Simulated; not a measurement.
**C2H7BN2: rigid torsion scan from a Python script**

Wanted for C2H7BN2: a rigid torsion scan. SMILES: NC1(N)BC1.

Computed with an electronic-structure code through its Python package. Level of theory: CAM-B3LYP/6-31G*.

### 1 The system

Bond lengths: N1–C2 1.401 Å, C2–N3 1.434 Å, C2–B4 1.665 Å, C2–C5 1.488 Å, B4–C5 1.692 Å, N1–H6 1.070 Å, N1–H7 1.080 Å, N3–H8 1.086 Å, N3–H9 1.039 Å, B4–H10 1.113 Å, C5–H11 1.096 Å, C5–H12 1.107 Å. Angles (14 of 21 angles, heavy atoms first): N1–C2–N3 114.9°, N1–C2–B4 119.7°, N1–C2–C5 117.7°, N3–C2–B4 115.2°, N3–C2–C5 115.6°, B4–C2–C5 64.6°, C2–B4–C5 52.6°, C2–C5–B4 62.7°, C2–N1–H6 111.7°, C2–N1–H7 111.5°, C2–N3–H8 108.3°, C2–N3–H9 111.7°, C2–B4–H10 153.2°, C5–B4–H10 153.8°.

The script holds or builds the structure itself.

### 2 The code

Input file c2h7bn2.py:

```python
# -*- coding: utf-8 -*-
'''Energy of C2H7BN2 as one group turns about a bond.'''

import warnings

import dft
from ase import Atoms


def main():
    warnings.simplefilter('ignore', dft.DeckWarning)

    atoms = Atoms(['N', 'C', 'N', 'B', 'C', 'H', 'H', 'H', 'H', 'H', 'H', 'H'], positions=[
        (-1.123, 0.8172, 0.4077),
        (-0.0393, -0.0375, 0.1645),
        (0.4994, -0.6754, 1.3305),
        (1.075, 0.3569, -1.0078),
        (-0.0825, -0.8761, -1.0641),
        (-0.8372, 1.6603, 1.0019),
        (-1.4569, 1.3005, -0.499),
        (0.906, 0.0927, 1.9811),
        (-0.2385, -1.1607, 1.8787),
        (1.8724, 0.9984, -1.4443),
        (-0.918, -0.6733, -1.7441),
        (0.4196, -1.8582, -0.9712),
    ])

    # relax first, so that the scan starts from a minimum
    first = (
        dft.Crystal.molecule_from_ase(atoms).calculation()
        .basis(gaussian='6-31G*')
        .functional('CAM-B3LYP')
        .relax(force_tolerance=0.02, max_steps=80)
    )
    atoms.positions = first.run().report['positions_ang']

    start = atoms.get_dihedral(0, 1, 2, 7)
    energies = {}
    for turn in range(0, 360, 30):
        turned = atoms.copy()
        turned.set_dihedral(0, 1, 2, 7, start + turn, indices=[2, 7, 8])
        setup = (
            dft.Crystal.molecule_from_ase(turned).calculation()
            .basis(gaussian='6-31G*')
            .functional('CAM-B3LYP')
        )
        energies[round((start + turn) % 360)] = setup.run().report['free_energy_ev']
    floor = min(energies.values())
    print('dihedral N0-C1-N2-H7 (deg)   E - E(min) (eV)')
    for angle, e in sorted(energies.items()):
        print(f'{angle:8d} {(e - floor):14.3f}  ' + '#' * int(30 * (e - floor) / max(max(energies.values()) - floor, 1e-9)))


if __name__ == '__main__':
    main()
```

### 3 What the engine is handed

The engine receives this input (first run):

```yaml
crystal:
  periodic: [false, false, false]
  atoms:
    - { symbol: "N", position_ang: [-1.123, 0.8172, 0.4077] }
    - { symbol: C, position_ang: [-0.0393, -0.0375, 0.1645] }
    - { symbol: "N", position_ang: [0.4994, -0.6754, 1.3305] }
    - { symbol: B, position_ang: [1.075, 0.3569, -1.0078] }
    - { symbol: C, position_ang: [-0.0825, -0.8761, -1.0641] }
    - { symbol: H, position_ang: [-0.8372, 1.6603, 1.0019] }
    - { symbol: H, position_ang: [-1.4569, 1.3005, -0.499] }
    - { symbol: H, position_ang: [0.906, 0.0927, 1.9811] }
    - { symbol: H, position_ang: [-0.2385, -1.1607, 1.8787] }
    - { symbol: H, position_ang: [1.8724, 0.9984, -1.4443] }
    - { symbol: H, position_ang: [-0.918, -0.6733, -1.7441] }
    - { symbol: H, position_ang: [0.4196, -1.8582, -0.9712] }
basis:
  gaussian:
    orbitals: "6-31G*"
hamiltonian:
  xc: cam_b3lyp
relax:
  f_tol: 0.02
  max_steps: 80
```

### 4 Running it

Launch:

```sh
python c2h7bn2.py
```

Standard output:

```text
dihedral N0-C1-N2-H7 (deg)   E - E(min) (eV)
      25          0.386  #############################
      55          0.331  #########################
      85          0.280  #####################
     115          0.303  ######################
     145          0.341  #########################
     175          0.369  ###########################
     205          0.396  ##############################
     235          0.305  #######################
     265          0.100  #######
     295          0.000
     325          0.098  #######
     355          0.289  #####################
```

Run time: 1.8 min. Hardware: 1 thread of Arm Neoverse V1, shared host; peak memory 0.29 GiB.

### 5 The relaxation of run 0, step by step

Step by step:

| step | energy from step 1 (eV) | largest force component (eV/Å) |
| --- | --- | --- |
| 1 | 0.0000 | 4.4765 |
| 2 | -0.7380 | 2.0160 |
| 3 | -0.8766 | 0.6772 |
| 4 | -0.8994 | 0.1478 |
| 5 | -0.9045 | 0.3082 |
| 6 | -0.9115 | 0.1429 |
| 7 | -0.9167 | 0.1208 |
| 8 | -0.9176 | 0.3356 |
| 9 | -0.9149 | 0.1174 |
| 10 | -0.9231 | 0.0642 |
| 11 | -0.9238 | 0.1727 |
| 12 | -0.9247 | 0.0522 |
| 13 | -0.9249 | 0.0196 |

Step 1 is the start. Step 9 was tried and not accepted.

Before: Bond lengths: N1–C2 1.401 Å, C2–N3 1.434 Å, C2–B4 1.665 Å, C2–C5 1.488 Å, B4–C5 1.692 Å, N1–H6 1.070 Å, N1–H7 1.080 Å, N3–H8 1.086 Å, N3–H9 1.039 Å, B4–H10 1.113 Å, C5–H11 1.096 Å, C5–H12 1.107 Å. Angles (14 of 21 angles, heavy atoms first): N1–C2–N3 114.9°, N1–C2–B4 119.7°, N1–C2–C5 117.7°, N3–C2–B4 115.2°, N3–C2–C5 115.6°, B4–C2–C5 64.6°, C2–B4–C5 52.6°, C2–C5–B4 62.7°, C2–N1–H6 111.7°, C2–N1–H7 111.5°, C2–N3–H8 108.3°, C2–N3–H9 111.7°, C2–B4–H10 153.2°, C5–B4–H10 153.8°.

After: Bond lengths: N1–C2 1.455 Å, C2–N3 1.435 Å, C2–B4 1.536 Å, C2–C5 1.537 Å, B4–C5 1.531 Å, N1–H6 1.014 Å, N1–H7 1.013 Å, N3–H8 1.016 Å, N3–H9 1.020 Å, B4–H10 1.186 Å, C5–H11 1.090 Å, C5–H12 1.089 Å. Angles (14 of 21 angles, heavy atoms first): N1–C2–N3 117.6°, N1–C2–B4 114.9°, N1–C2–C5 114.5°, N3–C2–B4 121.4°, N3–C2–C5 115.5°, B4–C2–C5 59.7°, C2–B4–C5 60.2°, C2–C5–B4 60.1°, C2–N1–H6 114.3°, C2–N1–H7 114.0°, C2–N3–H8 109.9°, C2–N3–H9 109.5°, C2–B4–H10 149.1°, C5–B4–H10 150.0°.

Run 0 is this relaxation; the runs after it count from 1.

### 6 Run by run

From the records of these 12 runs:

```
run  turn (°)  energy from run 1 (eV)  SCF cycles  CPU time (s)
  1         0                  0.0000          18             3
  2        30                  0.0983          17             3
  3        60                  0.2893          17             3
  4        90                  0.3855          19             3
  5       120                  0.3308          19           3.1
  6       150                  0.2804          18             3
  7       180                  0.3034          18             3
  8       210                  0.3410          18             3
  9       240                  0.3695          19             3
 10       270                  0.3961          19             3
 11       300                  0.3047          19           3.1
 12       330                  0.1005          18             3
```

### 7 What came out

```
              quantity     value
         runs compared        12
       range of energy  0.396 eV
lowest point, turn (°)         0
```

What this shows: The lowest point is at 295° and the highest at 205°, 0.396 eV (38.2 kJ/mol) above it, with the rest of the molecule held. Run 0: The relaxation took 11 moves; the largest shift is 0.577 Å, of atom 6 (H). The scan is rigid and the energies are electronic, in a modest basis. With rigid groups the curve can differ much from the relaxed path, the start wasn't checked as a minimum of this torsion, and equivalent turns needn't return to the same energy.
